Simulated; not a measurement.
# Na2CO3: one candidate structure

Aim: relax Na2CO3 from this start, Li3CeBi2 type (P-3m1, No. 164), and see where it ends.

Method: DFT PBE, scalar-relativistic, plane waves, PAW.

1 further run of the same task is left out (it didn't finish).

## (1) The system as given

The structure is trigonal, space group P-3m1 (No. 164). Conventional cell: a = 3.692 Å, b = 3.692 Å, c = 5.900 Å, α = 90.00°, β = 90.00°, γ = 120.00°. Na (site symmetry 3m) is surrounded by 7 O at 2.21 to 2.58 Å and 3 C at 2.60 Å. C (site symmetry -3m) has 6 Na at 2.60 Å in its first shell of neighbours. Around O (site symmetry 3m) lie 4 Na at 2.21 to 2.32 Å. Around O (site symmetry -3m) lie 6 O at 2.30 Å and 6 Na at 2.58 Å.

As a file:

```
Na C O
1.0
     3.69202    0.00000    0.00000
    -1.84601    3.19738    0.00000
     0.00000    0.00000    5.90029
Na C O
2 1 3
Direct
  0.33333 0.66667 0.25328
  0.66667 0.33333 0.74672
  0.00000 0.00000 0.00000
  0.33333 0.66667 0.64700
  0.66667 0.33333 0.35300
  0.00000 0.00000 0.50000
```

## (2) Quick check of gap, pressure and forces

Input file input.yaml:

```yaml
crystal:
  lattice:
    - [3.6920201065, 0.0, 0.0]
    - [-1.8460100533, 3.1973832035, 0.0]
    - [0.0, 0.0, 5.9002899906]
  atoms:
    - { symbol: Na, position: [0.3333333333, 0.6666666667, 0.25328] }
    - { symbol: Na, position: [0.6666666667, 0.3333333333, 0.74672] }
    - { symbol: C, position: [0.0, 0.0, 0.0] }
    - { symbol: O, position: [0.3333333333, 0.6666666667, 0.647] }
    - { symbol: O, position: [0.6666666667, 0.3333333333, 0.353] }
    - { symbol: O, position: [0.0, 0.0, 0.5] }
basis:
  ecutwfc: 420
kpoints:
  mp_grid: { grid: [6, 6, 4] }
hamiltonian:
  xc: pbe
scf:
  occupations: { method: gaussian, width: 0.1 }
  lower_state_search: "off"
output:
  forces: true
  stress: true
  eigenvalues: true
```

The run is started by

```sh
$ dft run input.yaml --threads 1 --pin off --max-ram 2560MiB --backend cpu --events-out ev --progress --plain --runs-dir out
```

The log of the run, cut to the lines that bear on the results:

```text
[...]
SCF converged after 9 iterations
Free energy (F): -4910.953409 eV
[...]
E sigma→0 (E₀):  -4910.930492 eV
Entropy (-TS):   -0.045835 eV (-7.639 meV/atom)
Fermi energy:    3.726902 eV
[...]
--- Forces (eV/Å), atoms counted from 1 ---
  atom   1  Na    -0.00000000     0.00000000     0.19947955
  atom   2  Na     0.00000000    -0.00000000    -0.19947955
  atom   3  C      0.00000000    -0.00000000     0.00000000
  atom   4  O     -0.00000000     0.00000000     1.00026883
  atom   5  O      0.00000000    -0.00000000    -1.00026883
  atom   6  O     -0.00000000     0.00000000     0.00000000
[...]
--- Stress (GPa, compression-positive) ---
        4.414113      -0.000000      -0.000000
       -0.000000       4.414113       0.000000
       -0.000000       0.000000      -1.787757
  P = ⅓ Tr σ = 2.3468 GPa (23.468 kbar)
--- Band table (eV; the first three rows and the last of 24) ---
  k-point 0: bands = ["-45.3529", "-45.3489", "-17.4454", "-17.2823", "-17.2823", "-17.2774", "-17.2724", "-17.2724", "-14.5238", "-12.4614", "-11.5104", "-5.4060", "0.5871", "0.5871", "0.9539", "1.8038", "1.8038", "1.8806", "2.5368", "3.7529", "3.7529", "4.3899", "4.3899", "4.5742", [...]
[...]
```

Wall time 2.8 s (1 thread of Arm Neoverse V2, shared host); peak memory 0.32 GiB.

Read-out: pressure 2.3 GPa, largest force 1.00 eV/Å, gap on this mesh none (metal). With stress or forces this large, a rough relaxation on a coarse mesh goes ahead of the careful one.

## (3) Coarse relaxation

input.yaml, as its differences from that of step 2:

```diff
@@ -25 +25,6 @@
   eigenvalues: true
+relax:
+  adjacent_minimum: "off"
+  f_tol: 0.04
+  max_steps: 70
+  cell: { stress_tol: 0.4 }
```

The run is started by

```sh
$ dft run input.yaml --threads 1 --pin off --max-ram 2560MiB --backend cpu --events-out ev --progress --plain --runs-dir out
```

The log of the run:

```text
Warning: RAYON_NUM_THREADS=1 ignored (pool sized by the plan → 1); use --threads N
Engine: dft, aarch64-unknown-linux-gnu
Pseudopotentials: kind: paw
Pseudopotential: Na, paw, valence charge 9, recommended cutoff 420 eV (normal), Na.paw
Pseudopotential: C, paw, valence charge 4, recommended cutoff 420 eV (normal), C.paw
Pseudopotential: O, paw, valence charge 6, recommended cutoff 420 eV (normal), O.paw
Functional definition: PBE
  parameter kappa = 0.804
  parameter beta = 0.06672455060314922
  exchange = pbe_x(kappa = kappa, mu = beta*pi^2/3)
  correlation = pbe_c(beta = beta)
Crystal: 6 atoms, lattice volume = 69.652 Å³
Basis set: ecut = 420 eV, 1387 PW (Γ), exchange–correlation on 50×50×80 points (8 copies of the dense FFT grid, shifted against one another)
Bands: 26, of which v1, the nominal top of the filled ones, is band 20 counted from 1 (19 counted from 0)
Symmetry: 12 space group operations
Space group: P-3m1 (ITA 164), of the structure as read, at distance tolerance 4.1e-5 Å
k-points: 24 of 144
Non-local potential: Na, projectors of the file, l = 0: 3, l = 1: 2, l = 2: 1
Non-local potential: C, projectors of the file, l = 0: 2, l = 1: 2, l = 2: 1
Non-local potential: O, projectors of the file, l = 0: 2, l = 1: 2, l = 2: 1
PAW form: soft (Blöchl's): semilocal exchange-correlation on the pseudo side does not see the compensation charge
PAW one-centre angular grid: Na, 110 points (default); XC on 64 Gauss nodes
PAW one-centre angular grid: C, 110 points (default); XC on 64 Gauss nodes
PAW one-centre angular grid: O, 110 points (default); XC on 64 Gauss nodes
Initial density: superposition of atomic densities (neutral atoms: chi_scale 0, normalization atom), corrected by the library's trained network
Initial wavefunctions: pseudopotential atomic-orbital guess
Functional: x = pbe(κ = 0.804, μ = 0.2195149727645171), c = pbe(β = 0.06672455060314922)
SCF iter   1: F=—  HF=-4911.087718 eV  |F-HF|=—  |Δ(HF+E_count)|=         —  Δρ=4.69e-2  dr2=4.02e0  ethr=1.77e-3  ⟨swp⟩=5.7  Hψ=2417  notcnv=0
preconditioner: auto → Kerker (q_TF=auto, 2.487 Å⁻¹)  [metal: Δε(μ)=0.042 eV  Ē_g=14.795 eV  σ=0.100 eV  W_gap=0.23  n_scr=22 (ndim 8)  ℏωp=26.7 eV  f_vac=0.000  D(μ)=6.96/eV (n_scr^D=96)]
SCF iter   2: F=—  HF=-4910.980974 eV  |F-HF|=—  |Δ(HF+E_count)|=   1.07e-1  Δρ=2.12e-2  dr2=8.68e-1  ethr=1.77e-3  ⟨swp⟩=1.0  Hψ=816  notcnv=0
SCF iter   3: F=—  HF=-4910.952120 eV  |F-HF|=—  |Δ(HF+E_count)|=   2.89e-2  Δρ=2.87e-3  dr2=3.68e-3  ethr=1.77e-3  ⟨swp⟩=1.0  Hψ=623  notcnv=0
SCF iter   4: F=—  HF=-4910.953646 eV  |F-HF|=—  |Δ(HF+E_count)|=   1.53e-3  Δρ=1.41e-3  dr2=1.20e-3  ethr=9.19e-6  ⟨swp⟩=2.1  Hψ=884  notcnv=0
SCF iter   5: F=—  HF=-4910.953575 eV  |F-HF|=—  |Δ(HF+E_count)|=   7.06e-5  Δρ=2.61e-4  dr2=3.80e-5  ethr=3.00e-6  ⟨swp⟩=1.0  Hψ=623  notcnv=0
SCF iter   6: F=—  HF=-4910.953410 eV  |F-HF|=—  |Δ(HF+E_count)|=   1.65e-4  Δρ=1.46e-4  dr2=1.36e-5  ethr=9.50e-8  ⟨swp⟩=2.0  Hψ=1043  notcnv=0
SCF iter   7: F=—  HF=-4910.953409 eV  |F-HF|=—  |Δ(HF+E_count)|=   6.88e-7  Δρ=3.37e-5  dr2=7.90e-7  ethr=3.40e-8  ⟨swp⟩=2.0  Hψ=1073  notcnv=0
SCF iter   8: F=—  HF=-4910.953409 eV  |F-HF|=—  |Δ(HF+E_count)|=   5.43e-8  Δρ=1.23e-5  dr2=1.12e-7  ethr=2.50e-10  ⟨swp⟩=5.2  Hψ=2532  notcnv=0
SCF iter   9: F=-4910.953409 eV  HF=-4910.953409 eV  |F-HF|=7.65e-9  |Δ(HF+E_count)|=   4.55e-9  Δρ=4.96e-6  dr2=1.60e-8  ethr=2.50e-10  ⟨swp⟩=3.7  Hψ=1964  notcnv=0
SCF 1 converged in 9 iterations: F = -4910.953409 eV  dr2 = 1.60e-8
relax step   1: F+E_penalty+E_count = -4910.95340940 eV  Δ(F+E_penalty+E_count) = +0.000e0 eV  max|allowed force component| = 1.000e0 eV/Å  Δτ_max = 0.0000 Å  P = +2.347 GPa  Ω = 69.652 Å³  (9 SCF iters, dr2 threshold 1.00e-7 eV, accepted)
[... from here on, the SCF cycles and remarks between the steps are left out ...]
relax step   2: F+E_penalty+E_count = -4911.51731920 eV  Δ(F+E_penalty+E_count) = -5.639e-1 eV  max|allowed force component| = 1.695e0 eV/Å  Δτ_max = 0.1418 Å  P = +0.255 GPa  Ω = 69.135 Å³  energy of the carried Pulay correction = +1.957e-3 eV  (9 SCF iters, dr2 threshold 6.00e-7 eV, accepted)
relax step   3: F+E_penalty+E_count = -4912.40516602 eV  Δ(F+E_penalty+E_count) = -8.878e-1 eV  max|allowed force component| = 1.869e0 eV/Å  Δτ_max = 0.1892 Å  P = -1.679 GPa  Ω = 67.696 Å³  energy of the carried Pulay correction = +7.483e-3 eV  (9 SCF iters, dr2 threshold 6.00e-7 eV, accepted)
relax step   4: F+E_penalty+E_count = -4913.25759012 eV  Δ(F+E_penalty+E_count) = -8.524e-1 eV  max|allowed force component| = 1.674e0 eV/Å  Δτ_max = 0.1949 Å  P = -2.460 GPa  Ω = 65.642 Å³  energy of the carried Pulay correction = +1.557e-2 eV  (8 SCF iters, dr2 threshold 6.00e-7 eV, accepted)
relax step   5: F+E_penalty+E_count = -4913.97051812 eV  Δ(F+E_penalty+E_count) = -7.129e-1 eV  max|allowed force component| = 1.281e0 eV/Å  Δτ_max = 0.1976 Å  P = -1.009 GPa  Ω = 62.626 Å³  energy of the carried Pulay correction = +2.791e-2 eV  (8 SCF iters, dr2 threshold 6.00e-7 eV, accepted)
relax step   6: F+E_penalty+E_count = -4914.40110821 eV  Δ(F+E_penalty+E_count) = -4.306e-1 eV  max|allowed force component| = 6.610e-1 eV/Å  Δτ_max = 0.2000 Å  P = -1.702 GPa  Ω = 62.287 Å³  energy of the carried Pulay correction = +2.933e-2 eV  (7 SCF iters, dr2 threshold 6.00e-7 eV, accepted)
relax step   7: F+E_penalty+E_count = -4914.69391818 eV  Δ(F+E_penalty+E_count) = -2.928e-1 eV  max|allowed force component| = 4.311e-1 eV/Å  Δτ_max = 0.1910 Å  P = +0.368 GPa  Ω = 60.038 Å³  energy of the carried Pulay correction = +3.895e-2 eV  (9 SCF iters, dr2 threshold 6.00e-7 eV, accepted)
relax step   8: F+E_penalty+E_count = -4914.78979593 eV  Δ(F+E_penalty+E_count) = -9.588e-2 eV  max|allowed force component| = 1.614e-1 eV/Å  Δτ_max = 0.1484 Å  P = +0.148 GPa  Ω = 60.080 Å³  energy of the carried Pulay correction = +3.877e-2 eV  (9 SCF iters, dr2 threshold 6.00e-7 eV, accepted)
relax step   9: F+E_penalty+E_count = -4914.85437226 eV  Δ(F+E_penalty+E_count) = -6.458e-2 eV  max|allowed force component| = 1.906e-1 eV/Å  Δτ_max = 0.1465 Å  P = -0.213 GPa  Ω = 60.204 Å³  energy of the carried Pulay correction = +3.823e-2 eV  (10 SCF iters, dr2 threshold 6.00e-7 eV, accepted)
relax step  10: F+E_penalty+E_count = -4914.96223372 eV  Δ(F+E_penalty+E_count) = -1.079e-1 eV  max|allowed force component| = 2.269e-1 eV/Å  Δτ_max = 0.1948 Å  P = +2.018 GPa  Ω = 59.682 Å³  energy of the carried Pulay correction = +4.051e-2 eV  (10 SCF iters, dr2 threshold 6.00e-7 eV, accepted)
relax step  11: F+E_penalty+E_count = -4915.11062062 eV  Δ(F+E_penalty+E_count) = -1.484e-1 eV  max|allowed force component| = 2.503e-1 eV/Å  Δτ_max = 0.0460 Å  P = +0.747 GPa  Ω = 61.503 Å³  energy of the carried Pulay correction = +3.265e-2 eV  (8 SCF iters, dr2 threshold 6.00e-7 eV, accepted)
relax step  12: F+E_penalty+E_count = -4915.33157604 eV  Δ(F+E_penalty+E_count) = -2.210e-1 eV  max|allowed force component| = 3.278e-1 eV/Å  Δτ_max = 0.0486 Å  P = +0.818 GPa  Ω = 62.238 Å³  energy of the carried Pulay correction = +2.954e-2 eV  (8 SCF iters, dr2 threshold 6.00e-7 eV, accepted)
relax step  13: F+E_penalty+E_count = -4915.60385670 eV  Δ(F+E_penalty+E_count) = -2.723e-1 eV  max|allowed force component| = 3.930e-1 eV/Å  Δτ_max = 0.0443 Å  P = +0.622 GPa  Ω = 62.694 Å³  energy of the carried Pulay correction = +2.763e-2 eV  (10 SCF iters, dr2 threshold 6.00e-7 eV, accepted)
relax step  14: F+E_penalty+E_count = -4915.90672335 eV  Δ(F+E_penalty+E_count) = -3.029e-1 eV  max|allowed force component| = 5.504e-1 eV/Å  Δτ_max = 0.0380 Å  P = +0.107 GPa  Ω = 62.684 Å³  energy of the carried Pulay correction = +2.767e-2 eV  (10 SCF iters, dr2 threshold 6.00e-7 eV, accepted)
relax step  15: F+E_penalty+E_count = -4916.26760949 eV  Δ(F+E_penalty+E_count) = -3.609e-1 eV  max|allowed force component| = 7.190e-1 eV/Å  Δτ_max = 0.0339 Å  P = -0.315 GPa  Ω = 61.904 Å³  energy of the carried Pulay correction = +3.095e-2 eV  (7 SCF iters, dr2 threshold 6.00e-7 eV, accepted)
relax step  16: F+E_penalty+E_count = -4916.68559772 eV  Δ(F+E_penalty+E_count) = -4.180e-1 eV  max|allowed force component| = 4.362e-1 eV/Å  Δτ_max = 0.0646 Å  P = -0.427 GPa  Ω = 60.202 Å³  energy of the carried Pulay correction = +3.824e-2 eV  (7 SCF iters, dr2 threshold 6.00e-7 eV, accepted)
relax step  17: F+E_penalty+E_count = -4916.98968742 eV  Δ(F+E_penalty+E_count) = -3.041e-1 eV  max|allowed force component| = 1.975e-1 eV/Å  Δτ_max = 0.0767 Å  P = +0.768 GPa  Ω = 57.435 Å³  energy of the carried Pulay correction = +5.052e-2 eV  (12 SCF iters, dr2 threshold 6.00e-7 eV, accepted)
relax step  18: F+E_penalty+E_count = -4916.97477979 eV  Δ(F+E_penalty+E_count) = +1.491e-2 eV  max|allowed force component| = 1.166e0 eV/Å  Δτ_max = 0.0731 Å  P = +1.591 GPa  Ω = 56.602 Å³  energy of the carried Pulay correction = +5.432e-2 eV  (10 SCF iters, dr2 threshold 6.00e-7 eV, rejected (line search))
relax step  19: F+E_penalty+E_count = -4917.05980267 eV  Δ(F+E_penalty+E_count) = -7.012e-2 eV  max|allowed force component| = 1.236e-1 eV/Å  Δτ_max = 0.0045 Å  P = +0.029 GPa  Ω = 56.990 Å³  energy of the carried Pulay correction = +5.254e-2 eV  (10 SCF iters, accepted)
relax step  20: F+E_penalty+E_count = -4917.11396564 eV  Δ(F+E_penalty+E_count) = -5.416e-2 eV  max|allowed force component| = 7.634e-2 eV/Å  Δτ_max = 0.0200 Å  P = +0.115 GPa  Ω = 55.695 Å³  energy of the carried Pulay correction = +5.852e-2 eV  (8 SCF iters, dr2 threshold 6.00e-7 eV, accepted)
relax step  21: F+E_penalty+E_count = -4917.11362633 eV  Δ(F+E_penalty+E_count) = +3.393e-4 eV  max|allowed force component| = 1.607e-1 eV/Å  Δτ_max = 0.0178 Å  P = +0.001 GPa  Ω = 54.970 Å³  energy of the carried Pulay correction = +6.192e-2 eV  (9 SCF iters, dr2 threshold 6.00e-7 eV, rejected (line search))
relax step  22: F+E_penalty+E_count = -4917.12026742 eV  Δ(F+E_penalty+E_count) = -6.302e-3 eV  max|allowed force component| = 3.894e-2 eV/Å  Δτ_max = 0.0070 Å  P = -0.020 GPa  Ω = 55.449 Å³  energy of the carried Pulay correction = +5.967e-2 eV  (10 SCF iters, accepted)
relax step  23: F+E_penalty+E_count = -4917.61429711 eV  Δ(F+E_penalty+E_count) = -4.940e-1 eV  max|allowed force component| = 2.660e-3 eV/Å  Δτ_max = 0.0000 Å  P = +7.248 GPa  Ω = 55.449 Å³  stress off target by 2.10e1 GPa  SCF on the basis re-selected at this cell (its energy is not comparable with the rows above)  (9 SCF iters)
relax step  24: F+E_penalty+E_count = -4917.71068431 eV  Δ(F+E_penalty+E_count) = -9.639e-2 eV  max|allowed force component| = 4.946e-2 eV/Å  Δτ_max = 0.0023 Å  P = +6.144 GPa  Ω = 55.818 Å³  energy of the carried Pulay correction = -2.153e-3 eV  (8 SCF iters, dr2 threshold 6.00e-7 eV, accepted)
relax step  25: F+E_penalty+E_count = -4917.83142898 eV  Δ(F+E_penalty+E_count) = -1.207e-1 eV  max|allowed force component| = 4.394e-2 eV/Å  Δτ_max = 0.0040 Å  P = +4.506 GPa  Ω = 56.412 Å³  energy of the carried Pulay correction = -5.525e-3 eV  (9 SCF iters, dr2 threshold 6.00e-7 eV, accepted)
relax step  26: F+E_penalty+E_count = -4917.95585408 eV  Δ(F+E_penalty+E_count) = -1.244e-1 eV  max|allowed force component| = 3.722e-2 eV/Å  Δτ_max = 0.0064 Å  P = +2.516 GPa  Ω = 57.097 Å³  energy of the carried Pulay correction = -9.771e-3 eV  (10 SCF iters, dr2 threshold 6.00e-7 eV, accepted)
relax step  27: F+E_penalty+E_count = -4918.01363531 eV  Δ(F+E_penalty+E_count) = -5.778e-2 eV  max|allowed force component| = 5.520e-2 eV/Å  Δτ_max = 0.0104 Å  P = +0.497 GPa  Ω = 57.695 Å³  energy of the carried Pulay correction = -1.396e-2 eV  (7 SCF iters, dr2 threshold 6.00e-7 eV, accepted)
relax step  28: F+E_penalty+E_count = -4918.01386977 eV  Δ(F+E_penalty+E_count) = -2.345e-4 eV  max|allowed force component| = 4.217e-2 eV/Å  Δτ_max = 0.0062 Å  P = -0.288 GPa  Ω = 57.935 Å³  energy of the carried Pulay correction = -1.517e-2 eV  (7 SCF iters, dr2 threshold 6.00e-7 eV, accepted)
relax step  29: F+E_penalty+E_count = -4918.01464150 eV  Δ(F+E_penalty+E_count) = -7.717e-4 eV  max|allowed force component| = 3.633e-3 eV/Å  Δτ_max = 0.0012 Å  P = +0.022 GPa  Ω = 57.785 Å³  energy of the carried Pulay correction = -1.461e-2 eV  (7 SCF iters, dr2 threshold 1.11e-7 eV, accepted)
relax step  30: F+E_penalty+E_count = -4918.07624480 eV  Δ(F+E_penalty+E_count) = -6.160e-2 eV  max|allowed force component| = 1.054e-2 eV/Å  Δτ_max = 0.0000 Å  P = +1.351 GPa  Ω = 57.785 Å³  stress off target by 3.38e0 GPa  SCF on the basis re-selected at this cell (its energy is not comparable with the rows above)  (8 SCF iters)
relax step  31: F+E_penalty+E_count = -4918.08372232 eV  Δ(F+E_penalty+E_count) = -7.478e-3 eV  max|allowed force component| = 3.077e-2 eV/Å  Δτ_max = 0.0043 Å  P = +0.389 GPa  Ω = 58.214 Å³  energy of the carried Pulay correction = -2.380e-3 eV  (7 SCF iters, dr2 threshold 6.00e-7 eV, accepted)
relax step  32: F+E_penalty+E_count = -4918.08226226 eV  Δ(F+E_penalty+E_count) = +1.460e-3 eV  max|allowed force component| = 3.095e-2 eV/Å  Δτ_max = 0.0055 Å  P = -0.111 GPa  Ω = 58.646 Å³  energy of the carried Pulay correction = -4.410e-3 eV  (6 SCF iters, dr2 threshold 6.00e-7 eV, accepted)
relax step  33: F+E_penalty+E_count = -4918.08755784 eV  Δ(F+E_penalty+E_count) = -5.296e-3 eV  max|allowed force component| = 3.086e-2 eV/Å  Δτ_max = 0.0000 Å  P = -0.062 GPa  Ω = 58.646 Å³  stress off target by 1.45e-1 GPa  SCF on the basis re-selected at this cell (its energy is not comparable with the rows above)  (7 SCF iters)
basis re-selected at this cell: Δ(F+E_penalty+E_count) = -5.296e-3 eV, ΔP = +0.049 GPa vs the last step (what re-selecting the basis moved, of the pressure what is left beyond the Pulay correction that the steps carried, after the strain that the cell walked since its last selection, with what the two solves' SCF thresholds leave and, on support functions, any second-order correction that the steps lacked; it is no measure of the basis error at this ecutwfc). This SCF's stress stands 1.45e-1 GPa from its target on what of the cell is left free (relax.cell.stress_tol is 4.00e-1 GPa) and its largest allowed force component is 3.09e-2 eV/Å (relax.f_tol is 4.00e-2 eV/Å): within both
SCF converged after 7 iterations
Free energy (F): -4918.087558 eV
Harris-Foulkes:  -4918.087558 eV  (|F-HF|=1.47e-10)
Internal energy: -4918.059204 eV  (E = F + TS)
E sigma→0 (E₀):  -4918.073381 eV
Entropy (-TS):   -0.028354 eV (-4.726 meV/atom)
Fermi energy:    6.701851 eV
--- Per-component energies (eV) ---
  E_band       = -388.717509
  E_kinetic    = 837.287213
  E_local      = -3130.666299  (includes V_loc(G=0)·N_el)
  E_nonlocal   = 403.448400
  E_hartree    = 1062.843697
  E_xc         = -344.232250
  E_vxc        = -438.073056  (∫ρ·V_xc dr)
  E_paw        = -1094.519371  (= ΣΔE_a)
  E_vpaw       = -186.407838  (= ΣTr[D̂ρ^β])
  E_aug_tail   = 0.006618  (compensation charges beyond the density's cutoff)
  E_ewald      = -2652.227211
  E_smearing   = -0.028354  (= −TS)
  E_closure    = 0.000000  (closes the sum)
  Σ components = -4918.087558   (vs F -4918.087558, Δ=0.00e0)
--- Forces (eV/Å), atoms counted from 1 ---
  atom   1  Na     0.00000000     0.00000000     0.00319807
  atom   2  Na    -0.00000000    -0.00000000    -0.00319807
  atom   3  C      0.00000000     0.00000000     0.00000000
  atom   4  O      0.00000000     0.00000000    -0.03085996
  atom   5  O     -0.00000000    -0.00000000     0.03085996
  atom   6  O      0.00000000     0.00000000     0.00000000
  max |Σ_I F_I| component: 1.62e-17 eV/Å
--- Stress (GPa, compression-positive) ---
       -0.144942       0.000000      -0.000000
        0.000000      -0.144942       0.000000
       -0.000000       0.000000       0.104850
  P = ⅓ Tr σ = -0.0617 GPa (-0.617 kbar)
--- Band table (eV; the first three rows and the last of 24) ---
  k-point 0: bands = ["-43.7346", "-43.7299", "-15.9071", "-15.6193", "-15.5055", "-15.5055", "-15.5045", "-15.5045", "-15.0507", "-12.2572", "-9.4653", "-1.9220", "2.7400", "2.7400", "3.0714", "3.4914", "3.4914", "4.7215", "5.2701", "7.1778", "7.2156", "7.2156", "9.4945", "9.4945", "11.6089", "13.4585"]
[... 3 lines left out ...]
--- Relaxed structure (30 steps of the walk, 28 accepted, 3 SCFs on fresh bases) ---
  F+E_penalty+E_count = -4918.08755784 eV   max|allowed force component| = 3.086e-2 eV/Å   (the final SCF, on the basis selected at the relaxed cell)
  cell:  # Å, volume = 58.6457 Å³
    - [2.8088609049955853, 2.196216202719951e-11, 1.1521329117045011e-32]
    - [-1.4044304525168125, 2.4325448994121444, -6.4092191991478e-33]
    - [1.8412462800023589e-32, -1.196810082001532e-33, 8.583122736773431]
  atoms:
    - { symbol: Na, position: [0.33333333333333337, 0.6666666666666667, 0.32621172248926145] }
    - { symbol: Na, position: [0.6666666666666667, 0.33333333333333337, 0.6737882775107388] }
    - { symbol: C, position: [-4.235309200738466e-35, -2.1764443339624024e-35, 6.737648441201319e-19] }
    - { symbol: O, position: [0.33333333333333337, 0.6666666666666667, 0.8931072850279145] }
    - { symbol: O, position: [0.6666666666666667, 0.33333333333333337, 0.10689271497208526] }
    - { symbol: O, position: [-2.646430338553352e-35, -5.682284396312904e-35, 0.5] }
```

Wall time 93 s (1 thread of Arm Neoverse V2, shared host); peak memory 0.34 GiB.

Step by step:

```csv
step,energy from step 1 (eV/cell),largest force component (eV/Å),pressure (GPa),volume (Å³)
1,0.0000,1.0003,2.35,69.65
2,-0.5639,1.6955,0.25,69.13
3,-1.4518,1.8689,-1.68,67.70
4,-2.3042,1.6737,-2.46,65.64
5,-3.0171,1.2810,-1.01,62.63
6,-3.4477,0.6610,-1.70,62.29
7,-3.7405,0.4311,0.37,60.04
8,-3.8364,0.1614,0.15,60.08
9,-3.9010,0.1906,-0.21,60.20
10,-4.0088,0.2269,2.02,59.68
11,-4.1572,0.2503,0.75,61.50
12,-4.3782,0.3278,0.82,62.24
13,-4.6504,0.3930,0.62,62.69
14,-4.9533,0.5504,0.11,62.68
15,-5.3142,0.7190,-0.32,61.90
16,-5.7322,0.4362,-0.43,60.20
17,-6.0363,0.1975,0.77,57.44
18,-6.0214,1.1656,1.59,56.60
19,-6.1064,0.1236,0.03,56.99
20,-6.1606,0.0763,0.12,55.69
21,-6.1602,0.1607,0.00,54.97
22,-6.1669,0.0389,-0.02,55.45
23,-6.6609,0.0027,7.25,55.45
24,-6.7573,0.0495,6.14,55.82
25,-6.8780,0.0439,4.51,56.41
26,-7.0024,0.0372,2.52,57.10
27,-7.0602,0.0552,0.50,57.69
28,-7.0605,0.0422,-0.29,57.93
29,-7.0612,0.0036,0.02,57.79
30,-7.1228,0.0105,1.35,57.79
31,-7.1303,0.0308,0.39,58.21
32,-7.1289,0.0309,-0.11,58.65
33,-7.1341,0.0309,-0.06,58.65
```

Step 1 is the start. Steps 23, 30, 33 each repeat the geometry before them on a plane-wave basis chosen anew, so the energy can jump there without any move. Steps 18, 21 were tried and not accepted. The walk judges its steps with a correction for the finite basis (Pulay term) that this column leaves out, so accepted steps can climb here and lower ones be refused.

|  | before | after | change |
| --- | --- | --- | --- |
| a (Å) | 3.692 | 2.809 | -23.9 % |
| b (Å) | 3.692 | 2.809 | -23.9 % |
| c (Å) | 5.900 | 8.583 | +45.5 % |
| volume (Å³/atom) | 11.61 | 9.77 | -15.8 % |
| shortest distance (Å) | 2.211 | 1.863 | -15.7 % |
| space group (0.01 Å) | P-3m1 | P-3m1 | same |

The run keeps the 12 symmetry operations of the start, so it could not have lowered the symmetry.

(Continued in part 2 of 2.)
